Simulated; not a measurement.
# HPt16 slab: single point

The task, for HPt16 slab: 8 runs in a chain (single point).

Program: an electronic-structure code. Level of theory: DFT PBE, scalar-relativistic, plane waves, PAW. These are calculated values, not measurements.

**1. The starting structure**

The structure is monoclinic, space group Cm (No. 8). Conventional cell: a = 9.612 Å, b = 5.549 Å, c = 19.797 Å, α = 90.00°, β = 90.00°, γ = 90.00°. Pt (site symmetry m) is surrounded by 9 Pt at 2.77 Å. Around Pt (site symmetry 1) lie 9 Pt at 2.77 Å. Pt (site symmetry m) is surrounded by 12 Pt at 2.77 Å. Pt (site symmetry 1) is surrounded by 12 Pt at 2.77 Å. Pt (site symmetry 1) has 12 Pt at 2.77 Å and 1 H at 3.05 Å as nearest neighbours. Only part of the 13 independent sites is listed.

Coordinates:

```cif
data_structure
_symmetry_space_group_name_H-M 'P 1'
_symmetry_Int_Tables_number 1
_cell_length_a 5.5494
_cell_length_b 5.5494
_cell_length_c 19.7966
_cell_angle_alpha 90.000
_cell_angle_beta 90.000
_cell_angle_gamma 60.000
_cell_volume 527.97
loop_
_atom_site_label
_atom_site_type_symbol
_atom_site_fract_x
_atom_site_fract_y
_atom_site_fract_z
_atom_site_occupancy
Pt1 Pt 0.00000 0.00000 0.32834 1
Pt2 Pt 0.50000 0.00000 0.32834 1
Pt3 Pt 0.00000 0.50000 0.32834 1
Pt4 Pt 0.50000 0.50000 0.32834 1
Pt5 Pt 0.16667 0.16667 0.44278 1
Pt6 Pt 0.66667 0.16667 0.44278 1
Pt7 Pt 0.16667 0.66667 0.44278 1
Pt8 Pt 0.66667 0.66667 0.44278 1
Pt9 Pt 0.83333 0.33333 0.55722 1
Pt10 Pt 0.33333 0.33333 0.55722 1
Pt11 Pt 0.83333 0.83333 0.55722 1
Pt12 Pt 0.33333 0.83333 0.55722 1
Pt13 Pt 0.00000 0.00000 0.67166 1
Pt14 Pt 0.50000 0.00000 0.67166 1
Pt15 Pt 0.00000 0.50000 0.67166 1
Pt16 Pt 0.50000 0.50000 0.67166 1
H1 H 0.08333 0.08333 0.69439 1
```

**2. Single point: HPt16 slab, no spin**

The input, input.yaml:

```yaml
crystal:
  lattice:
    - [5.54937402, 0.0, 0.0]
    - [2.77468701, 4.80589888, 0.0]
    - [0.0, 0.0, 19.79656737]
  atoms:
    - { symbol: Pt, position: [0.0, 0.0, 0.328339751] }
    - { symbol: Pt, position: [0.5, 0.0, 0.328339751] }
    - { symbol: Pt, position: [0.0, 0.5, 0.328339751] }
    - { symbol: Pt, position: [0.5, 0.5, 0.328339751] }
    - { symbol: Pt, position: [0.1666666667, 0.1666666667, 0.442779917] }
    - { symbol: Pt, position: [0.6666666667, 0.1666666667, 0.442779917] }
    - { symbol: Pt, position: [0.1666666667, 0.6666666667, 0.442779917] }
    - { symbol: Pt, position: [0.6666666667, 0.6666666667, 0.442779917] }
    - { symbol: Pt, position: [0.8333333333, 0.3333333333, 0.557220083] }
    - { symbol: Pt, position: [0.3333333333, 0.3333333333, 0.557220083] }
    - { symbol: Pt, position: [0.8333333333, 0.8333333333, 0.557220083] }
    - { symbol: Pt, position: [0.3333333333, 0.8333333333, 0.557220083] }
    - { symbol: Pt, position: [0.0, 0.0, 0.671660249] }
    - { symbol: Pt, position: [0.5, 0.0, 0.671660249] }
    - { symbol: Pt, position: [0.0, 0.5, 0.671660249] }
    - { symbol: Pt, position: [0.5, 0.5, 0.671660249] }
    - { symbol: H, position: [0.0833333333, 0.0833333333, 0.6943914626] }
scf:
  occupations: { method: gaussian, width: 0.1 }
output:
  forces: true
  stress: false
hamiltonian:
  xc: pbe
kpoints:
  mp_grid: { grid: [6, 6, 1] }
```

Launch:

```
$ dft run input.yaml --threads 8 --pin off --max-ram 24576MiB --backend cpu --events-out ev --progress --plain --runs-dir out
```

The program printed:

```text
Warning: RAYON_NUM_THREADS=8 ignored (pool sized by the plan → 8); use --threads N
Engine: dft, x86_64-unknown-linux-gnu
Pseudopotentials: kind: paw
Pseudopotential: Pt, paw, valence charge 18, recommended cutoff 420 eV (normal), Pt.paw
Pseudopotential: H, paw, valence charge 1, recommended cutoff 420 eV (normal), H.paw
Functional definition: PBE
  parameter kappa = 0.804
  parameter beta = 0.06672455060314922
  exchange = pbe_x(kappa = kappa, mu = beta*pi^2/3)
  correlation = pbe_c(beta = beta)
Crystal: 17 atoms, lattice volume = 527.969 Å³
Basis set: ecut = 420 eV, 10339 PW (Γ), exchange–correlation on 80×80×270 points (8 copies of the dense FFT grid, shifted against one another)
Bands: 174, of which v1, the nominal top of the filled ones, is band 145 counted from 1 (144 counted from 0)
Symmetry: 2 space group operations
Space group: Cm (ITA 8), of the structure as read, at distance tolerance 8.1e-5 Å
k-points: 13 of 36 (time reversal used)
Non-local potential: Pt, projectors of the file, l = 0: 3, l = 1: 2, l = 2: 2, l = 3: 1
Non-local potential: H, projectors of the file, l = 0: 2, l = 1: 1
PAW form: soft (Blöchl's): semilocal exchange-correlation on the pseudo side does not see the compensation charge
PAW one-centre angular grid: Pt, 590 points (default); XC on 64 Gauss nodes
PAW one-centre angular grid: H, 110 points (default); XC on 64 Gauss nodes
Initial density: superposition of atomic densities (neutral atoms: chi_scale 0, normalization atom), corrected by the library's trained network
Initial wavefunctions: pseudopotential atomic-orbital guess
Functional: x = pbe(κ = 0.804, μ = 0.2195149727645171), c = pbe(β = 0.06672455060314922)
SCF iter   1: F=—  HF=-200365.707209 eV  |F-HF|=—  |Δ(HF+E_count)|=         —  Δρ=1.17e-2  dr2=3.09e0  ethr=1.77e-3  ⟨swp⟩=7.1  Hψ=10066  notcnv=0  defer=92
preconditioner: auto → LDOS  [metal: Δε(μ)=0.015 eV  Ē_g=7.647 eV  σ=0.100 eV  W_gap=0.09  n_scr=134 (ndim 8)  ℏωp=20.5 eV  f_vac=0.485  D(μ)=22.45/eV (n_scr^D=202)  β→1.0]
SCF iter   2: F=—  HF=-200365.650128 eV  |F-HF|=—  |Δ(HF+E_count)|=   5.71e-2  Δρ=5.80e-3  dr2=2.66e-1  ethr=1.07e-3  ⟨swp⟩=2.0  Hψ=2936  notcnv=0  defer=246
SCF iter   3: F=—  HF=-200365.617719 eV  |F-HF|=—  |Δ(HF+E_count)|=   3.24e-2  Δρ=3.04e-3  dr2=2.44e-1  ethr=9.19e-5  ⟨swp⟩=3.0  Hψ=4682  notcnv=0  defer=246
SCF iter   4: F=—  HF=-200365.585239 eV  |F-HF|=—  |Δ(HF+E_count)|=   3.25e-2  Δρ=1.15e-3  dr2=1.75e-2  ethr=8.45e-5  ⟨swp⟩=2.0  Hψ=3057  notcnv=0  defer=246
SCF iter   5: F=—  HF=-200365.584004 eV  |F-HF|=—  |Δ(HF+E_count)|=   1.23e-3  Δρ=4.96e-4  dr2=3.70e-3  ethr=6.04e-6  ⟨swp⟩=2.2  Hψ=3121  notcnv=0  defer=246
SCF iter   6: F=—  HF=-200365.583829 eV  |F-HF|=—  |Δ(HF+E_count)|=   1.75e-4  Δρ=2.17e-4  dr2=8.07e-4  ethr=1.28e-6  ⟨swp⟩=2.0  Hψ=3068  notcnv=0  defer=246
SCF iter   7: F=—  HF=-200365.583778 eV  |F-HF|=—  |Δ(HF+E_count)|=   5.10e-5  Δρ=1.17e-4  dr2=1.41e-4  ethr=2.79e-7  ⟨swp⟩=2.0  Hψ=3045  notcnv=0  defer=246
SCF iter   8: F=—  HF=-200365.583845 eV  |F-HF|=—  |Δ(HF+E_count)|=   6.72e-5  Δρ=5.69e-5  dr2=3.96e-5  ethr=4.87e-8  ⟨swp⟩=2.0  Hψ=2989  notcnv=0  defer=246
SCF iter   9: F=—  HF=-200365.584561 eV  |F-HF|=—  |Δ(HF+E_count)|=   7.15e-4  Δρ=2.48e-5  dr2=6.52e-6  ethr=1.37e-8  ⟨swp⟩=2.5  Hψ=3215  notcnv=0  defer=232
SCF iter  10: F=—  HF=-200365.584562 eV  |F-HF|=—  |Δ(HF+E_count)|=   9.56e-7  Δρ=1.18e-5  dr2=1.95e-6  ethr=2.26e-9  ⟨swp⟩=2.0  Hψ=2950  notcnv=0  defer=232
SCF iter  11: F=—  HF=-200365.584562 eV  |F-HF|=—  |Δ(HF+E_count)|=   3.77e-7  Δρ=5.23e-6  dr2=2.73e-7  ethr=6.74e-10  ⟨swp⟩=2.3  Hψ=2922  notcnv=0  defer=232
SCF iter  12: F=-200365.584562 eV  HF=-200365.584562 eV  |F-HF|=1.52e-8  |Δ(HF+E_count)|=   1.19e-7  Δρ=2.30e-6  dr2=5.67e-8  ethr=3.46e-11  ⟨swp⟩=4.9  Hψ=7811  notcnv=0
SCF 1 converged in 12 iterations: F = -200365.584562 eV  dr2 = 5.67e-8
SCF converged after 12 iterations
Free energy (F): -200365.584562 eV
Harris-Foulkes:  -200365.584562 eV  (|F-HF|=1.52e-8)
Internal energy: -200365.462536 eV  (E = F + TS)
E sigma→0 (E₀):  -200365.523549 eV
Entropy (-TS):   -0.122026 eV (-7.178 meV/atom)
Fermi energy:    7.625498 eV
--- Per-component energies (eV) ---
  E_band       = -6522.911191
  E_kinetic    = 10233.631455
  E_local      = -307498.094859  (includes V_loc(G=0)·N_el)
  E_nonlocal   = 3215.199412
  E_hartree    = 148504.067553
  E_xc         = -4195.172812
  E_vxc        = -4853.180656  (∫ρ·V_xc dr)
  E_paw        = -151273.024096  (= ΣΔE_a)
  E_vpaw       = -4628.604903  (= ΣTr[D̂ρ^β])
  E_aug_tail   = 0.000600  (compensation charges beyond the density's cutoff)
  E_ewald      = 100647.930212
  E_smearing   = -0.122026  (= −TS)
  E_closure    = -0.000000  (closes the sum)
  Σ components = -200365.584562   (vs F -200365.584562, Δ=0.00e0)
--- Forces (eV/Å), atoms counted from 1 ---
  atom   1  Pt    -0.00273135    -0.00157695    -0.43366176
  atom   2  Pt    -0.01255287     0.01968560    -0.46264297
  atom   3  Pt     0.01077180    -0.02071390    -0.46264297
  atom   4  Pt    -0.03405503    -0.01966168    -0.46421229
  atom   5  Pt    -0.00931539    -0.00537824     0.20973375
  atom   6  Pt    -0.01137859    -0.00827273     0.21941043
  atom   7  Pt    -0.01285369    -0.00571779     0.21941043
  atom   8  Pt    -0.04787642    -0.02764146    -0.02530469
  atom   9  Pt    -0.02761711     0.06030429    -0.35564442
  atom  10  Pt     0.02056731     0.01187454    -0.20069353
  atom  11  Pt    -0.19371648    -0.11184226    -0.62526362
  atom  12  Pt     0.03841650    -0.05406926    -0.35564442
  atom  13  Pt   -57.30608648   -33.08568445   -36.47632983
  atom  14  Pt     0.51941998    -0.13352137     0.29819208
  atom  15  Pt     0.14407709     0.51659158     0.29819208
  atom  16  Pt    -0.04015293    -0.02318231     0.34738700
  atom  17  H     56.96505257    32.88878844    38.26977323
  max |Σ_I F_I| component: 5.85e-5 eV/Å
```

It took 16 s on 8 threads of Intel Xeon Platinum 8259CL at 2.50GHz (Skylake/Cascade Lake), shared host; peak memory 3.4 GiB.

**3. Single point**

Changes to input.yaml since step 2:

```diff
@@ -22,3 +22,3 @@
     - { symbol: Pt, position: [0.5, 0.5, 0.671660249] }
-    - { symbol: H, position: [0.0833333333, 0.0833333333, 0.6943914626] }
+    - { symbol: H, position: [0.0833333333, 0.0833333333, 0.7044942241] }
 scf:
```

Launch:

```
$ dft run input.yaml --threads 8 --pin off --max-ram 24576MiB --backend cpu --events-out ev --progress --plain --runs-dir out
```

The program printed:

```text
Warning: RAYON_NUM_THREADS=8 ignored (pool sized by the plan → 8); use --threads N
Engine: dft, x86_64-unknown-linux-gnu
Pseudopotentials: kind: paw
Pseudopotential: Pt, paw, valence charge 18, recommended cutoff 420 eV (normal), Pt.paw
Pseudopotential: H, paw, valence charge 1, recommended cutoff 420 eV (normal), H.paw
Functional definition: PBE
  parameter kappa = 0.804
  parameter beta = 0.06672455060314922
  exchange = pbe_x(kappa = kappa, mu = beta*pi^2/3)
  correlation = pbe_c(beta = beta)
Crystal: 17 atoms, lattice volume = 527.969 Å³
Basis set: ecut = 420 eV, 10339 PW (Γ), exchange–correlation on 80×80×270 points (8 copies of the dense FFT grid, shifted against one another)
Bands: 174, of which v1, the nominal top of the filled ones, is band 145 counted from 1 (144 counted from 0)
Symmetry: 2 space group operations
Space group: Cm (ITA 8), of the structure as read, at distance tolerance 8.1e-5 Å
k-points: 13 of 36 (time reversal used)
Non-local potential: Pt, projectors of the file, l = 0: 3, l = 1: 2, l = 2: 2, l = 3: 1
Non-local potential: H, projectors of the file, l = 0: 2, l = 1: 1
PAW form: soft (Blöchl's): semilocal exchange-correlation on the pseudo side does not see the compensation charge
PAW one-centre angular grid: Pt, 590 points (default); XC on 64 Gauss nodes
PAW one-centre angular grid: H, 110 points (default); XC on 64 Gauss nodes
Initial density: superposition of atomic densities (neutral atoms: chi_scale 0, normalization atom), corrected by the library's trained network
Initial wavefunctions: pseudopotential atomic-orbital guess
Functional: x = pbe(κ = 0.804, μ = 0.2195149727645171), c = pbe(β = 0.06672455060314922)
SCF iter   1: F=—  HF=-200372.307117 eV  |F-HF|=—  |Δ(HF+E_count)|=         —  Δρ=9.33e-3  dr2=1.77e0  ethr=1.77e-3  ⟨swp⟩=7.1  Hψ=9467  notcnv=0  defer=90
preconditioner: auto → LDOS  [metal: Δε(μ)=0.021 eV  Ē_g=7.621 eV  σ=0.100 eV  W_gap=0.12  n_scr=134 (ndim 8)  ℏωp=20.5 eV  f_vac=0.484  D(μ)=22.49/eV (n_scr^D=202)  β→1.0]
SCF iter   2: F=—  HF=-200372.276520 eV  |F-HF|=—  |Δ(HF+E_count)|=   3.06e-2  Δρ=4.73e-3  dr2=1.60e-1  ethr=6.12e-4  ⟨swp⟩=2.0  Hψ=3794  notcnv=0  defer=230
SCF iter   3: F=—  HF=-200372.274034 eV  |F-HF|=—  |Δ(HF+E_count)|=   2.49e-3  Δρ=2.72e-3  dr2=2.65e-1  ethr=5.54e-5  ⟨swp⟩=3.8  Hψ=4986  notcnv=0  defer=230
SCF iter   4: F=—  HF=-200372.246714 eV  |F-HF|=—  |Δ(HF+E_count)|=   2.73e-2  Δρ=1.02e-3  dr2=1.28e-2  ethr=5.54e-5  ⟨swp⟩=2.0  Hψ=3060  notcnv=0  defer=230
SCF iter   5: F=—  HF=-200372.245039 eV  |F-HF|=—  |Δ(HF+E_count)|=   1.68e-3  Δρ=4.32e-4  dr2=2.49e-3  ethr=4.45e-6  ⟨swp⟩=2.1  Hψ=3063  notcnv=0  defer=230
SCF iter   6: F=—  HF=-200372.244733 eV  |F-HF|=—  |Δ(HF+E_count)|=   3.05e-4  Δρ=1.86e-4  dr2=4.41e-4  ethr=8.63e-7  ⟨swp⟩=3.5  Hψ=4066  notcnv=0  defer=230
SCF iter   7: F=—  HF=-200372.244730 eV  |F-HF|=—  |Δ(HF+E_count)|=   3.35e-6  Δρ=9.10e-5  dr2=9.11e-5  ethr=1.53e-7  ⟨swp⟩=2.2  Hψ=2854  notcnv=0  defer=230
SCF iter   8: F=—  HF=-200372.245428 eV  |F-HF|=—  |Δ(HF+E_count)|=   6.98e-4  Δρ=3.62e-5  dr2=2.48e-5  ethr=3.15e-8  ⟨swp⟩=1.9  Hψ=3008  notcnv=0  defer=205
SCF iter   9: F=—  HF=-200372.245428 eV  |F-HF|=—  |Δ(HF+E_count)|=   6.03e-7  Δρ=1.54e-5  dr2=2.82e-6  ethr=8.57e-9  ⟨swp⟩=2.0  Hψ=3045  notcnv=0  defer=205
SCF iter  10: F=—  HF=-200372.245429 eV  |F-HF|=—  |Δ(HF+E_count)|=   5.55e-7  Δρ=5.33e-6  dr2=2.58e-7  ethr=9.76e-10  ⟨swp⟩=2.4  Hψ=3401  notcnv=0  defer=205
SCF iter  11: F=-200372.245429 eV  HF=-200372.245429 eV  |F-HF|=9.34e-9  |Δ(HF+E_count)|=   2.31e-7  Δρ=2.46e-6  dr2=5.34e-8  ethr=3.46e-11  ⟨swp⟩=5.0  Hψ=7929  notcnv=0
SCF 1 converged in 11 iterations: F = -200372.245429 eV  dr2 = 5.34e-8
SCF converged after 11 iterations
Free energy (F): -200372.245429 eV
Harris-Foulkes:  -200372.245429 eV  (|F-HF|=9.34e-9)
Internal energy: -200372.124116 eV  (E = F + TS)
E sigma→0 (E₀):  -200372.184772 eV
Entropy (-TS):   -0.121313 eV (-7.136 meV/atom)
Fermi energy:    7.636199 eV
--- Per-component energies (eV) ---
  E_band       = -6517.981019
  E_kinetic    = 10227.973467
  E_local      = -307276.623936  (includes V_loc(G=0)·N_el)
  E_nonlocal   = 3209.170756
  E_hartree    = 148399.531196
  E_xc         = -4194.831965
  E_vxc        = -4852.773159  (∫ρ·V_xc dr)
  E_paw        = -151270.081494  (= ΣΔE_a)
  E_vpaw       = -4624.810972  (= ΣTr[D̂ρ^β])
  E_aug_tail   = 0.000929  (compensation charges beyond the density's cutoff)
  E_ewald      = 100532.736932
  E_smearing   = -0.121313  (= −TS)
  E_closure    = -0.000000  (closes the sum)
  Σ components = -200372.245429   (vs F -200372.245429, Δ=0.00e0)
--- Forces (eV/Å), atoms counted from 1 ---
  atom   1  Pt    -0.00475838    -0.00274725    -0.43410601
  atom   2  Pt    -0.00790340     0.02268095    -0.45564915
  atom   3  Pt     0.01569058    -0.01818502    -0.45564915
  atom   4  Pt    -0.04664335    -0.02692955    -0.48082754
  atom   5  Pt    -0.00456841    -0.00263758     0.21284134
  atom   6  Pt    -0.01252801    -0.00991313     0.22499771
  atom   7  Pt    -0.01484903    -0.00589301     0.22499771
  atom   8  Pt    -0.08350274    -0.04821033    -0.07123577
  atom   9  Pt    -0.03029523     0.05833076    -0.39129756
  atom  10  Pt     0.01752000     0.01011518    -0.22397116
  atom  11  Pt    -0.17629374    -0.10178324    -0.54877328
  atom  12  Pt     0.03536831    -0.05540182    -0.39129756
  atom  13  Pt   -28.00588348   -16.16920437   -25.52707465
  atom  14  Pt     0.50255398    -0.12632160     0.27433007
  atom  15  Pt     0.14187927     0.49838532     0.27433007
  atom  16  Pt    -0.04130993    -0.02385030     0.36934406
  atom  17  H     27.71549516    16.00154859    27.39894812
  max |Σ_I F_I| component: 9.28e-5 eV/Å
```

It took 15 s on 8 threads of Intel Xeon Platinum 8259CL at 2.50GHz (Skylake/Cascade Lake), shared host; peak memory 3.3 GiB.

**4. Single point**

Changes to input.yaml since step 3:

```diff
@@ -22,3 +22,3 @@
     - { symbol: Pt, position: [0.5, 0.5, 0.671660249] }
-    - { symbol: H, position: [0.0833333333, 0.0833333333, 0.7044942241] }
+    - { symbol: H, position: [0.0833333333, 0.0833333333, 0.7145969857] }
 scf:
```

Launch:

```
$ dft run input.yaml --threads 8 --pin off --max-ram 24576MiB --backend cpu --events-out ev --progress --plain --runs-dir out
```

The program printed:

```text
Warning: RAYON_NUM_THREADS=8 ignored (pool sized by the plan → 8); use --threads N
Engine: dft, x86_64-unknown-linux-gnu
Pseudopotentials: kind: paw
Pseudopotential: Pt, paw, valence charge 18, recommended cutoff 420 eV (normal), Pt.paw
Pseudopotential: H, paw, valence charge 1, recommended cutoff 420 eV (normal), H.paw
Functional definition: PBE
  parameter kappa = 0.804
  parameter beta = 0.06672455060314922
  exchange = pbe_x(kappa = kappa, mu = beta*pi^2/3)
  correlation = pbe_c(beta = beta)
Crystal: 17 atoms, lattice volume = 527.969 Å³
Basis set: ecut = 420 eV, 10339 PW (Γ), exchange–correlation on 80×80×270 points (8 copies of the dense FFT grid, shifted against one another)
Bands: 174, of which v1, the nominal top of the filled ones, is band 145 counted from 1 (144 counted from 0)
Symmetry: 2 space group operations
Space group: Cm (ITA 8), of the structure as read, at distance tolerance 8.1e-5 Å
k-points: 13 of 36 (time reversal used)
Non-local potential: Pt, projectors of the file, l = 0: 3, l = 1: 2, l = 2: 2, l = 3: 1
Non-local potential: H, projectors of the file, l = 0: 2, l = 1: 1
PAW form: soft (Blöchl's): semilocal exchange-correlation on the pseudo side does not see the compensation charge
PAW one-centre angular grid: Pt, 590 points (default); XC on 64 Gauss nodes
PAW one-centre angular grid: H, 110 points (default); XC on 64 Gauss nodes
Initial density: superposition of atomic densities (neutral atoms: chi_scale 0, normalization atom), corrected by the library's trained network
Initial wavefunctions: pseudopotential atomic-orbital guess
Functional: x = pbe(κ = 0.804, μ = 0.2195149727645171), c = pbe(β = 0.06672455060314922)
SCF iter   1: F=—  HF=-200376.573221 eV  |F-HF|=—  |Δ(HF+E_count)|=         —  Δρ=8.81e-3  dr2=2.29e0  ethr=1.77e-3  ⟨swp⟩=7.2  Hψ=9543  notcnv=0  defer=94
preconditioner: auto → LDOS  [metal: Δε(μ)=0.004 eV  Ē_g=7.589 eV  σ=0.100 eV  W_gap=0.02  n_scr=134 (ndim 8)  ℏωp=20.5 eV  f_vac=0.484  D(μ)=22.51/eV (n_scr^D=202)  β→1.0]
SCF iter   2: F=—  HF=-200376.545667 eV  |F-HF|=—  |Δ(HF+E_count)|=   2.76e-2  Δρ=4.78e-3  dr2=1.88e-1  ethr=7.92e-4  ⟨swp⟩=2.0  Hψ=3283  notcnv=0  defer=228
SCF iter   3: F=—  HF=-200376.526394 eV  |F-HF|=—  |Δ(HF+E_count)|=   1.93e-2  Δρ=2.12e-3  dr2=2.02e-1  ethr=6.49e-5  ⟨swp⟩=3.0  Hψ=4265  notcnv=0  defer=228
SCF iter   4: F=—  HF=-200376.510559 eV  |F-HF|=—  |Δ(HF+E_count)|=   1.58e-2  Δρ=9.72e-4  dr2=1.46e-2  ethr=6.49e-5  ⟨swp⟩=2.0  Hψ=3054  notcnv=0  defer=228
SCF iter   5: F=—  HF=-200376.508902 eV  |F-HF|=—  |Δ(HF+E_count)|=   1.66e-3  Δρ=5.00e-4  dr2=4.04e-3  ethr=5.06e-6  ⟨swp⟩=2.5  Hψ=3542  notcnv=0  defer=228
SCF iter   6: F=—  HF=-200376.508482 eV  |F-HF|=—  |Δ(HF+E_count)|=   4.20e-4  Δρ=1.96e-4  dr2=9.41e-4  ethr=1.40e-6  ⟨swp⟩=2.3  Hψ=3045  notcnv=0  defer=228
SCF iter   7: F=—  HF=-200376.508435 eV  |F-HF|=—  |Δ(HF+E_count)|=   4.69e-5  Δρ=8.52e-5  dr2=9.42e-5  ethr=3.26e-7  ⟨swp⟩=2.1  Hψ=2856  notcnv=0  defer=228
SCF iter   8: F=—  HF=-200376.509176 eV  |F-HF|=—  |Δ(HF+E_count)|=   7.41e-4  Δρ=4.02e-5  dr2=2.16e-5  ethr=3.26e-8  ⟨swp⟩=1.9  Hψ=3180  notcnv=0  defer=198
SCF iter   9: F=—  HF=-200376.509177 eV  |F-HF|=—  |Δ(HF+E_count)|=   1.25e-6  Δρ=1.60e-5  dr2=3.38e-6  ethr=7.46e-9  ⟨swp⟩=2.1  Hψ=2875  notcnv=0  defer=198
SCF iter  10: F=—  HF=-200376.509178 eV  |F-HF|=—  |Δ(HF+E_count)|=   5.89e-7  Δρ=7.03e-6  dr2=7.96e-7  ethr=1.17e-9  ⟨swp⟩=2.3  Hψ=2917  notcnv=0  defer=198
SCF iter  11: F=-200376.509178 eV  HF=-200376.509178 eV  |F-HF|=1.65e-8  |Δ(HF+E_count)|=   2.77e-7  Δρ=2.88e-6  dr2=9.13e-8  ethr=3.46e-11  ⟨swp⟩=3.8  Hψ=9130  notcnv=0
SCF 1 converged in 11 iterations: F = -200376.509178 eV  dr2 = 9.13e-8
SCF converged after 11 iterations
Free energy (F): -200376.509178 eV
Harris-Foulkes:  -200376.509178 eV  (|F-HF|=1.65e-8)
Internal energy: -200376.387821 eV  (E = F + TS)
E sigma→0 (E₀):  -200376.448500 eV
Entropy (-TS):   -0.121357 eV (-7.139 meV/atom)
Fermi energy:    7.647650 eV
--- Per-component energies (eV) ---
  E_band       = -6512.948948
  E_kinetic    = 10221.235105
  E_local      = -307052.029021  (includes V_loc(G=0)·N_el)
  E_nonlocal   = 3204.936863
  E_hartree    = 148293.179054
  E_xc         = -4193.960276
  E_vxc        = -4851.665471  (∫ρ·V_xc dr)
  E_paw        = -151267.804017  (= ΣΔE_a)
  E_vpaw       = -4621.751122  (= ΣTr[D̂ρ^β])
  E_aug_tail   = 0.001562  (compensation charges beyond the density's cutoff)
  E_ewald      = 100418.052908
  E_smearing   = -0.121357  (= −TS)
  E_closure    = 0.000000  (closes the sum)
  Σ components = -200376.509178   (vs F -200376.509178, Δ=0.00e0)
--- Forces (eV/Å), atoms counted from 1 ---
  atom   1  Pt    -0.00515905    -0.00297858    -0.43201196
  atom   2  Pt    -0.00320335     0.02481510    -0.44998250
  atom   3  Pt     0.01988883    -0.01518173    -0.44998250
  atom   4  Pt    -0.05658297    -0.03266819    -0.50093046
  atom   5  Pt     0.00227922     0.00131591     0.21946587
  atom   6  Pt    -0.00953077    -0.00967274     0.23165356
  atom   7  Pt    -0.01314222    -0.00341752     0.23165356
  atom   8  Pt    -0.10330727    -0.05964448    -0.09489502
  atom   9  Pt    -0.03328356     0.06123386    -0.40422112
  atom  10  Pt     0.01622149     0.00936548    -0.23851983
  atom  11  Pt    -0.11158618    -0.06442431    -0.37684157
  atom  12  Pt     0.03638830    -0.05944134    -0.40422112
  atom  13  Pt   -11.99713019    -6.92654634   -13.92546346
  atom  14  Pt     0.43623268    -0.11659585     0.28382724
  atom  15  Pt     0.11714137     0.43608651     0.28382724
  atom  16  Pt    -0.04446937    -0.02567440     0.37464834
  atom  17  H     11.74924113     6.78342753    15.65192586
  max |Σ_I F_I| component: 6.79e-5 eV/Å
```

Wall time 16 s (8 threads of Intel Xeon Platinum 8259CL at 2.50GHz (Skylake/Cascade Lake), shared host); peak memory 3.3 GiB.

[end of part 1 of 2]
